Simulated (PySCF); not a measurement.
# C₂H₅Ge₂NO: core binding energies at several levels of theory

How much do the core binding energies of C₂H₅Ge₂NO (`N#[C][Ge@H]1[CH2][GeH2][O]1`) depend on the level of theory, and what does each level cost?

Programs: PySCF 2.14.0, with density-fitted response routines of our own. Each step states its level of theory. These are calculated values for one molecule in the gas phase, unless marked as measured. Atoms are numbered from 0 throughout.

## Step 1: The molecule as given

11 atoms, charge 0, multiplicity 1; geometry from: GFN2-xTB. The atoms were then displaced at random by about 0.01 Å, so the start is not that level's minimum.

Bonds of the start (Å): N0–C1 1.17, C1–Ge2 1.95, Ge2–C3 1.97, C3–Ge4 2.01, Ge4–O5 1.80, O5–Ge2 1.79, Ge2–H6 1.51, C3–H7 1.10, C3–H8 1.09, Ge4–H9 1.50, Ge4–H10 1.51.

## Step 2: Geometry optimisation at PBE0-D3(BJ)/def2-SVP

The job: settings as JSON, then the geometry in Å.

```
{"job": {"xc": "PBE0", "basis": "def2-SVP", "d3": "d3bj", "grid": 1, "shake": 0.01, "kind": "geom"}, "charge": 0, "multiplicity": 1}
N      3.587450    -0.412780     0.073340
C      2.450030    -0.566880    -0.139800
Ge     0.549920    -0.864680    -0.452290
C     -0.634220    -0.290450     1.018810
Ge    -1.237670     1.137250    -0.263080
O     -0.061280     0.482470    -1.457390
H      0.433090    -2.170250    -1.202100
H     -1.418120    -1.011750     1.280320
H     -0.174290     0.057060     1.946590
H     -2.607780     1.047230    -0.866700
H     -0.849020     2.566940     0.046640
```

Run with:

```bash
OMP_NUM_THREADS=1 python probes_run.py task.json out
```

The driver reads the jobs from task.json and runs them one after another.

Output:

```text
step   0  E = -4361.77317025  max force = 0.017998
step   1  E = -4361.77575901  max force = 0.008435
step   2  E = -4361.77628138  max force = 0.002692
step   3  E = -4361.77651914  max force = 0.002196
step   4  E = -4361.77657267  max force = 0.001539
step   5  E = -4361.77661181  max force = 0.000805
step   6  E = -4361.77663060  max force = 0.000608
step   7  E = -4361.77663665  max force = 0.000284
optimisation converged
```

Run time: 79 s. Hardware: 1 thread of Intel Xeon Platinum 8488C, shared host; peak memory 0.63 GiB.

Relaxation path:

```
step  energy from step 0 (eV)  largest force component (eV/Å)
   0                   0.0000                          0.9255
   1                  -0.0704                          0.4337
   2                  -0.0847                          0.1384
   3                  -0.0911                          0.1129
   4                  -0.0926                          0.0791
   5                  -0.0936                          0.0414
   6                  -0.0942                          0.0313
   7                  -0.0943                          0.0146
```

Close pairs (by a distance rule), those that changed most:

```
   bond  before (Å)  after (Å)  change (Å)
 Ge4–H9       1.500      1.538      +0.038
 C3–Ge4       2.011      1.982      -0.030
 Ge4–O5       1.800      1.823      +0.024
Ge4–H10       1.514      1.537      +0.023
 Ge2–H6       1.510      1.531      +0.021
 C1–Ge2       1.949      1.932      -0.016
 Ge2–C3       1.974      1.963      -0.011
  N0–C1       1.167      1.160      -0.008
```

The next job starts from the end point, and lists it.

```
                         at the end point                value
  point group (found at 0.08 Å tolerance)                   C1
rotational constants (GHz, main isotopes)  3.730, 0.932, 0.896
                        dipole moment (D)                 4.57
```

## Step 3: X-ray photoelectron lines: SCAN, X2C

The job: settings as JSON, then the geometry in Å.

```
{"job": {"kind": "xps"}, "charge": 0, "multiplicity": 1}
N      3.522052    -0.287695     0.204794
C      2.420165    -0.503675    -0.084616
Ge     0.567816    -0.861194    -0.502027
C     -0.630736    -0.301620     0.948557
Ge    -1.223822     1.126792    -0.290412
O     -0.081385     0.450526    -1.540426
H      0.487984    -2.250555    -1.140305
H     -1.401613    -1.035699     1.222051
H     -0.110772     0.044063     1.852918
H     -2.677071     1.030106    -0.783666
H     -0.833492     2.561751     0.096548
```

With the program's defaults for keys left out, this is: delta-SCF UKS SCAN, pcX-2 on the ionised atom, pcseg-1 elsewhere, spin-free X2C.

Output:

```text
ground state, core basis on atom 0 (N), 166 functions
  cycle   1  E = -4396.93371150  |g| = 9.03e-01
  cycle   2  E = -4395.74246252  |g| = 2.41e+00
  cycle   3  E = -4397.08464023  |g| = 3.31e-01
  cycle   4  E = -4397.10886581  |g| = 1.42e-01
  cycle   5  E = -4397.11378171  |g| = 4.77e-02
  cycle   6  E = -4397.11447108  |g| = 6.38e-03
  cycle   7  E = -4397.11448109  |g| = 4.23e-03
  cycle   8  E = -4397.11448461  |g| = 2.48e-03
  cycle   9  E = -4397.11448720  |g| = 2.98e-04
  E(ground) = -4397.38663237 Eh
hole in N 1s of atom 0
  cycle   1  E = -4381.51497915  |g| = 1.84e+00
  cycle   2  E = -4376.33027664  |g| = 2.97e+00
  cycle   3  E = -4381.05410669  |g| = 1.45e+00
  cycle   4  E = -4381.98474362  |g| = 7.43e-01
  cycle   5  E = -4382.15637158  |g| = 3.88e-01
  cycle   6  E = -4382.21480578  |g| = 1.36e-01
  cycle   7  E = -4382.22433620  |g| = 5.09e-02
  cycle   8  E = -4382.22551795  |g| = 3.08e-02
  cycle   9  E = -4382.22602604  |g| = 1.26e-02
  cycle  10  E = -4382.22614932  |g| = 5.37e-03
  cycle  11  E = -4382.22620788  |g| = 2.57e-03
  cycle  12  E = -4382.22622023  |g| = 8.16e-04
  cycle  13  E = -4382.22621861  |g| = 4.04e-04
  E(ion) = -4382.49821736 Eh   <S^2> = 0.8224   hole on atom = 1.000   binding energy = 405.134 eV
ground state, core basis on atom 1 (C), 166 functions
  cycle   1  E = -4397.10533758  |g| = 5.84e-02
  cycle   2  E = -4397.10480364  |g| = 5.20e-02
  cycle   3  E = -4397.10437021  |g| = 6.74e-02
  cycle   4  E = -4397.10541425  |g| = 4.65e-03
  cycle   5  E = -4397.10541852  |g| = 4.48e-04
  E(ground) = -4397.38094266 Eh
hole in C 1s of atom 1
  cycle   1  E = -4385.82911868  |g| = 1.50e+00
  cycle   2  E = -4379.84184667  |g| = 2.87e+00
  cycle   3  E = -4381.62062728  |g| = 2.00e+00
  cycle   4  E = -4386.04222245  |g| = 8.96e-01
  cycle   5  E = -4386.27772573  |g| = 4.88e-01
  cycle   6  E = -4386.26587915  |g| = 4.12e-01
  cycle   7  E = -4386.38291715  |g| = 9.77e-02
  cycle   8  E = -4386.38560125  |g| = 6.66e-02
  cycle   9  E = -4386.38820114  |g| = 1.18e-02
  cycle  10  E = -4386.38837180  |g| = 5.82e-03
  cycle  11  E = -4386.38844733  |g| = 3.66e-03
  cycle  12  E = -4386.38849704  |g| = 2.11e-03
  cycle  13  E = -4386.38850706  |g| = 8.36e-04
  cycle  14  E = -4386.38850951  |g| = 2.16e-04
  E(ion) = -4386.66217394 Eh   <S^2> = 0.8253   hole on atom = 1.000   binding energy = 291.673 eV
ground state, core basis on atom 3 (C), 166 functions
  cycle   1  E = -4397.10383374  |g| = 6.01e-02
  cycle   2  E = -4397.10300063  |g| = 6.44e-02
  cycle   3  E = -4397.10302471  |g| = 6.40e-02
  cycle   4  E = -4397.10396212  |g| = 9.31e-03
  cycle   5  E = -4397.10398658  |g| = 1.85e-03
  cycle   6  E = -4397.10398669  |g| = 2.96e-04
  E(ground) = -4397.37746960 Eh
hole in C 1s of atom 3
  cycle   1  E = -4385.82839069  |g| = 1.51e+00
  cycle   2  E = -4384.79040621  |g| = 2.02e+00
  cycle   3  E = -4386.28947350  |g| = 5.58e-01
  cycle   4  E = -4386.23875825  |g| = 6.52e-01
  cycle   5  E = -4386.41925811  |g| = 1.24e-01
  cycle   6  E = -4386.42156161  |g| = 1.04e-01
  cycle   7  E = -4386.42621504  |g| = 1.61e-02
  cycle   8  E = -4386.42633996  |g| = 6.12e-03
  cycle   9  E = -4386.42636857  |g| = 1.16e-03
  cycle  10  E = -4386.42636801  |g| = 4.67e-04
  E(ion) = -4386.69855446 Eh   <S^2> = 0.7719   hole on atom = 1.000   binding energy = 290.588 eV
ground state, core basis on atom 5 (O), 166 functions
  cycle   1  E = -4397.13346780  |g| = 1.14e-01
  cycle   2  E = -4397.12853284  |g| = 1.76e-01
  cycle   3  E = -4397.13363676  |g| = 6.35e-02
  cycle   4  E = -4397.13435733  |g| = 1.20e-02
  cycle   5  E = -4397.13438048  |g| = 8.24e-03
  cycle   6  E = -4397.13439214  |g| = 1.17e-03
  cycle   7  E = -4397.13439557  |g| = 2.97e-04
  E(ground) = -4397.40446340 Eh
hole in O 1s of atom 5
  cycle   1  E = -4376.53501959  |g| = 2.24e+00
  cycle   2  E = -4375.80355443  |g| = 2.36e+00
  cycle   3  E = -4377.24031908  |g| = 6.15e-01
  cycle   4  E = -4377.06711283  |g| = 7.97e-01
  cycle   5  E = -4377.38587548  |g| = 1.61e-01
  cycle   6  E = -4377.39655880  |g| = 6.06e-02
  cycle   7  E = -4377.39856437  |g| = 1.65e-02
  cycle   8  E = -4377.39870470  |g| = 4.71e-03
  cycle   9  E = -4377.39872119  |g| = 1.57e-03
  cycle  10  E = -4377.39872106  |g| = 2.86e-04
  E(ion) = -4377.66969120 Eh   <S^2> = 0.7651   hole on atom = 1.000   binding energy = 537.011 eV
```

It took 27 s on 1 thread of Intel Xeon Platinum 8488C, shared host; peak memory 0.56 GiB.

Binding energies by hole, beside the orbital energy of the ground state; the difference holds orbital relaxation and, for a density functional, its self-interaction error:

```
     hole  stands for                                  environment  ΔSCF (eV)  −ε (eV)   ⟨S²⟩
N1s on N0          N0                             nitrile nitrogen     405.13    386.3  0.822
C1s on C1          C1                               nitrile carbon     291.67    274.5  0.825
C1s on C3          C3                       sp3 CH2 bonded to 2 Ge     290.59    274.5  0.772
O1s on O5          O5  oxygen bonded to 2 Ge, in a 4-membered ring     537.01    516.5  0.765
```

## Step 4: Core holes by ΔSCF: B3LYP, X2C

Same as in step 3 but for these lines:

```diff
@@ -1,2 +1,2 @@
-{"job": {"kind": "xps"}, "charge": 0, "multiplicity": 1}
+{"job": {"kind": "xps", "xc": "B3LYP"}, "charge": 0, "multiplicity": 1}
 N      3.522052    -0.287695     0.204794
```

With the program's defaults for keys left out, this is: delta-SCF UKS B3LYP, pcX-2 on the ionised atom, pcseg-1 elsewhere, spin-free X2C.

Output:

```text
ground state, core basis on atom 0 (N), 166 functions
  cycle   1  E = -4397.18131151  |g| = 9.45e-01
  cycle   2  E = -4396.22949897  |g| = 2.27e+00
  cycle   3  E = -4397.36298405  |g| = 2.20e-01
  cycle   4  E = -4397.37222893  |g| = 1.20e-01
  cycle   5  E = -4397.37583513  |g| = 2.82e-02
  cycle   6  E = -4397.37605695  |g| = 3.56e-03
  cycle   7  E = -4397.37606148  |g| = 1.53e-03
  cycle   8  E = -4397.37606258  |g| = 1.02e-03
  cycle   9  E = -4397.37606315  |g| = 1.26e-04
  E(ground) = -4397.38419515 Eh
hole in N 1s of atom 0
  cycle   1  E = -4381.78524804  |g| = 1.85e+00
  cycle   2  E = -4377.25289126  |g| = 2.89e+00
  cycle   3  E = -4381.74353858  |g| = 1.12e+00
  cycle   4  E = -4382.25591909  |g| = 7.52e-01
  cycle   5  E = -4382.45856903  |g| = 2.47e-01
  cycle   6  E = -4382.47676323  |g| = 1.22e-01
  cycle   7  E = -4382.48379511  |g| = 2.90e-02
  cycle   8  E = -4382.48424735  |g| = 1.64e-02
  cycle   9  E = -4382.48436659  |g| = 6.46e-03
  cycle  10  E = -4382.48439145  |g| = 2.11e-03
  cycle  11  E = -4382.48439919  |g| = 9.65e-04
  cycle  12  E = -4382.48440321  |g| = 2.90e-04
  E(ion) = -4382.49254091 Eh   <S^2> = 0.7786   hole on atom = 1.000   binding energy = 405.223 eV
ground state, core basis on atom 1 (C), 166 functions
  cycle   1  E = -4397.36879603  |g| = 5.43e-02
  cycle   2  E = -4397.36708009  |g| = 9.60e-02
  cycle   3  E = -4397.36895494  |g| = 2.41e-02
  cycle   4  E = -4397.36908047  |g| = 2.93e-03
  cycle   5  E = -4397.36908111  |g| = 4.56e-04
  E(ground) = -4397.37737551 Eh
hole in C 1s of atom 1
  cycle   1  E = -4386.09607834  |g| = 1.51e+00
  cycle   2  E = -4380.38384873  |g| = 2.82e+00
  cycle   3  E = -4382.27485321  |g| = 1.86e+00
  cycle   4  E = -4386.29508725  |g| = 9.14e-01
  cycle   5  E = -4386.58122824  |g| = 3.36e-01
  cycle   6  E = -4386.61443479  |g| = 2.37e-01
  cycle   7  E = -4386.64100151  |g| = 8.17e-02
  cycle   8  E = -4386.64339384  |g| = 4.65e-02
  cycle   9  E = -4386.64454999  |g| = 1.02e-02
  cycle  10  E = -4386.64461867  |g| = 3.86e-03
  cycle  11  E = -4386.64464180  |g| = 2.09e-03
  cycle  12  E = -4386.64465655  |g| = 1.23e-03
  cycle  13  E = -4386.64465796  |g| = 6.56e-04
  cycle  14  E = -4386.64465959  |g| = 1.00e-04
  E(ion) = -4386.65284344 Eh   <S^2> = 0.7839   hole on atom = 1.000   binding energy = 291.829 eV
ground state, core basis on atom 3 (C), 166 functions
  cycle   1  E = -4397.36638062  |g| = 4.46e-02
  cycle   2  E = -4397.36616665  |g| = 3.72e-02
  cycle   3  E = -4397.36625854  |g| = 3.23e-02
  cycle   4  E = -4397.36646490  |g| = 1.03e-02
  cycle   5  E = -4397.36649067  |g| = 1.36e-03
  cycle   6  E = -4397.36649080  |g| = 4.27e-04
  E(ground) = -4397.37465711 Eh
hole in C 1s of atom 3
  cycle   1  E = -4386.09613880  |g| = 1.52e+00
  cycle   2  E = -4385.26627427  |g| = 1.94e+00
  cycle   3  E = -4386.61673195  |g| = 4.07e-01
  cycle   4  E = -4386.60415257  |g| = 4.48e-01
  cycle   5  E = -4386.68481537  |g| = 6.21e-02
  cycle   6  E = -4386.68557593  |g| = 4.87e-02
  cycle   7  E = -4386.68658051  |g| = 6.15e-03
  cycle   8  E = -4386.68660199  |g| = 2.06e-03
  cycle   9  E = -4386.68660722  |g| = 6.09e-04
  cycle  10  E = -4386.68660618  |g| = 1.47e-04
  E(ion) = -4386.69468096 Eh   <S^2> = 0.7624   hole on atom = 1.000   binding energy = 290.617 eV
ground state, core basis on atom 5 (O), 166 functions
  cycle   1  E = -4397.39536012  |g| = 7.98e-02
  cycle   2  E = -4397.39385352  |g| = 1.02e-01
  cycle   3  E = -4397.39555378  |g| = 4.06e-02
  cycle   4  E = -4397.39584017  |g| = 7.91e-03
  cycle   5  E = -4397.39585599  |g| = 2.64e-03
  cycle   6  E = -4397.39585568  |g| = 1.07e-03
  cycle   7  E = -4397.39585764  |g| = 1.65e-04
  E(ground) = -4397.40359223 Eh
hole in O 1s of atom 5
  cycle   1  E = -4376.81344577  |g| = 2.25e+00
  cycle   2  E = -4376.27073984  |g| = 2.31e+00
  cycle   3  E = -4377.60661930  |g| = 4.15e-01
  cycle   4  E = -4377.56729810  |g| = 4.69e-01
  cycle   5  E = -4377.66713678  |g| = 9.04e-02
  cycle   6  E = -4377.67035595  |g| = 2.94e-02
  cycle   7  E = -4377.67081873  |g| = 5.61e-03
  cycle   8  E = -4377.67083332  |g| = 1.77e-03
  cycle   9  E = -4377.67083550  |g| = 4.04e-04
  E(ion) = -4377.67843030 Eh   <S^2> = 0.7585   hole on atom = 1.000   binding energy = 536.749 eV
```

Run time: 50 s. Hardware: 1 thread of Intel Xeon Platinum 8488C, shared host; peak memory 0.79 GiB.

Binding energies by hole, beside the orbital energy of the ground state; the difference holds orbital relaxation and, for a density functional, its self-interaction error:

```
     hole  stands for                                  environment  ΔSCF (eV)  −ε (eV)   ⟨S²⟩
N1s on N0          N0                             nitrile nitrogen     405.22    390.1  0.779
C1s on C1          C1                               nitrile carbon     291.83    277.8  0.784
C1s on C3          C3                       sp3 CH2 bonded to 2 Ge     290.62    277.8  0.762
O1s on O5          O5  oxygen bonded to 2 Ge, in a 4-membered ring     536.75    520.7  0.759
```

## Step 5: Core-electron binding energies: PBE0, X2C

Same as in step 4 but for these lines:

```diff
@@ -1,2 +1,2 @@
-{"job": {"kind": "xps", "xc": "B3LYP"}, "charge": 0, "multiplicity": 1}
+{"job": {"kind": "xps", "xc": "PBE0"}, "charge": 0, "multiplicity": 1}
 N      3.522052    -0.287695     0.204794
```

With the program's defaults for keys left out, this is: delta-SCF UKS PBE0, pcX-2 on the ionised atom, pcseg-1 elsewhere, spin-free X2C.

Output:

```text
ground state, core basis on atom 0 (N), 166 functions
  cycle   1  E = -4396.34093534  |g| = 8.65e-01
  cycle   2  E = -4395.69808492  |g| = 1.92e+00
  cycle   3  E = -4396.49877218  |g| = 1.68e-01
  cycle   4  E = -4396.50423543  |g| = 8.83e-02
  cycle   5  E = -4396.50613101  |g| = 2.52e-02
  cycle   6  E = -4396.50627388  |g| = 9.20e-03
  cycle   7  E = -4396.50628826  |g| = 3.06e-03
  cycle   8  E = -4396.50628791  |g| = 2.82e-04
  E(ground) = -4396.51292915 Eh
hole in N 1s of atom 0
  cycle   1  E = -4380.93197767  |g| = 1.85e+00
  cycle   2  E = -4376.97264415  |g| = 2.78e+00
  cycle   3  E = -4381.05754716  |g| = 9.67e-01
  cycle   4  E = -4381.43923991  |g| = 6.92e-01
  cycle   5  E = -4381.61367216  |g| = 2.16e-01
  cycle   6  E = -4381.62735712  |g| = 1.06e-01
  cycle   7  E = -4381.63245842  |g| = 2.36e-02
  cycle   8  E = -4381.63278822  |g| = 1.25e-02
  cycle   9  E = -4381.63288070  |g| = 5.64e-03
  cycle  10  E = -4381.63291008  |g| = 2.51e-03
  cycle  11  E = -4381.63292739  |g| = 1.11e-03
  cycle  12  E = -4381.63293035  |g| = 2.67e-04
  E(ion) = -4381.63954915 Eh   <S^2> = 0.7891   hole on atom = 1.000   binding energy = 404.725 eV
ground state, core basis on atom 1 (C), 166 functions
  cycle   1  E = -4396.49929036  |g| = 6.94e-02
  cycle   2  E = -4396.49756203  |g| = 9.74e-02
  cycle   3  E = -4396.49932823  |g| = 3.72e-02
  cycle   4  E = -4396.49962691  |g| = 8.04e-04
  cycle   5  E = -4396.49962875  |g| = 2.48e-04
  E(ground) = -4396.50640293 Eh
hole in C 1s of atom 1
  cycle   1  E = -4385.24564024  |g| = 1.51e+00
  cycle   2  E = -4379.92572432  |g| = 2.74e+00
  cycle   3  E = -4385.03430429  |g| = 1.12e+00
  cycle   4  E = -4385.59709739  |g| = 6.64e-01
  cycle   5  E = -4385.77261906  |g| = 2.19e-01
  cycle   6  E = -4385.79046823  |g| = 9.62e-02
  cycle   7  E = -4385.79428794  |g| = 3.37e-02
  cycle   8  E = -4385.79475067  |g| = 1.32e-02
  cycle   9  E = -4385.79490393  |g| = 6.06e-03
  cycle  10  E = -4385.79498759  |g| = 3.62e-03
  cycle  11  E = -4385.79504568  |g| = 1.43e-03
  cycle  12  E = -4385.79505450  |g| = 3.44e-04
  E(ion) = -4385.80169884 Eh   <S^2> = 0.8020   hole on atom = 1.000   binding energy = 291.290 eV
ground state, core basis on atom 3 (C), 166 functions
  cycle   1  E = -4396.49706823  |g| = 6.11e-02
  cycle   2  E = -4396.49687892  |g| = 3.83e-02
  cycle   3  E = -4396.49684087  |g| = 4.17e-02
  cycle   4  E = -4396.49720525  |g| = 1.02e-02
  cycle   5  E = -4396.49723012  |g| = 1.38e-03
  cycle   6  E = -4396.49722631  |g| = 2.89e-04
  E(ground) = -4396.50391109 Eh
hole in C 1s of atom 3
  cycle   1  E = -4385.24462404  |g| = 1.52e+00
  cycle   2  E = -4384.59764623  |g| = 1.81e+00
  cycle   3  E = -4385.77408941  |g| = 3.77e-01
  cycle   4  E = -4385.77757934  |g| = 3.73e-01
  cycle   5  E = -4385.83337991  |g| = 5.20e-02
  cycle   6  E = -4385.83397646  |g| = 3.89e-02
  cycle   7  E = -4385.83462383  |g| = 4.81e-03
  cycle   8  E = -4385.83463981  |g| = 1.95e-03
  cycle   9  E = -4385.83464355  |g| = 6.73e-04
  cycle  10  E = -4385.83464417  |g| = 1.31e-04
  E(ion) = -4385.84120565 Eh   <S^2> = 0.7665   hole on atom = 1.000   binding energy = 290.147 eV
ground state, core basis on atom 5 (O), 166 functions
  cycle   1  E = -4396.52600426  |g| = 1.00e-01
  cycle   2  E = -4396.52481945  |g| = 9.29e-02
  cycle   3  E = -4396.52589945  |g| = 5.84e-02
  cycle   4  E = -4396.52652028  |g| = 8.69e-03
  cycle   5  E = -4396.52653867  |g| = 2.25e-03
  cycle   6  E = -4396.52653994  |g| = 9.62e-04
  cycle   7  E = -4396.52654119  |g| = 1.46e-04
  E(ground) = -4396.53281502 Eh
hole in O 1s of atom 5
  cycle   1  E = -4375.95726053  |g| = 2.25e+00
  cycle   2  E = -4375.55563892  |g| = 2.19e+00
  cycle   3  E = -4376.76749161  |g| = 3.74e-01
  cycle   4  E = -4376.75331977  |g| = 3.74e-01
  cycle   5  E = -4376.81606363  |g| = 7.66e-02
  cycle   6  E = -4376.81837506  |g| = 2.33e-02
  cycle   7  E = -4376.81866680  |g| = 4.06e-03
  cycle   8  E = -4376.81867499  |g| = 1.50e-03
  cycle   9  E = -4376.81867681  |g| = 4.22e-04
  E(ion) = -4376.82482653 Eh   <S^2> = 0.7602   hole on atom = 1.000   binding energy = 536.282 eV
```

It took 48 s on 1 thread of Intel Xeon Platinum 8488C, shared host; peak memory 0.78 GiB.

The holes in one table. −ε is the ground-state orbital energy:

```
     hole  stands for                                  environment  ΔSCF (eV)  −ε (eV)   ⟨S²⟩
N1s on N0          N0                             nitrile nitrogen     404.73    391.9  0.789
C1s on C1          C1                               nitrile carbon     291.29    279.2  0.802
C1s on C3          C3                       sp3 CH2 bonded to 2 Ge     290.15    279.2  0.766
O1s on O5          O5  oxygen bonded to 2 Ge, in a 4-membered ring     536.28    522.9  0.760
```

[end of part 1 of 3]
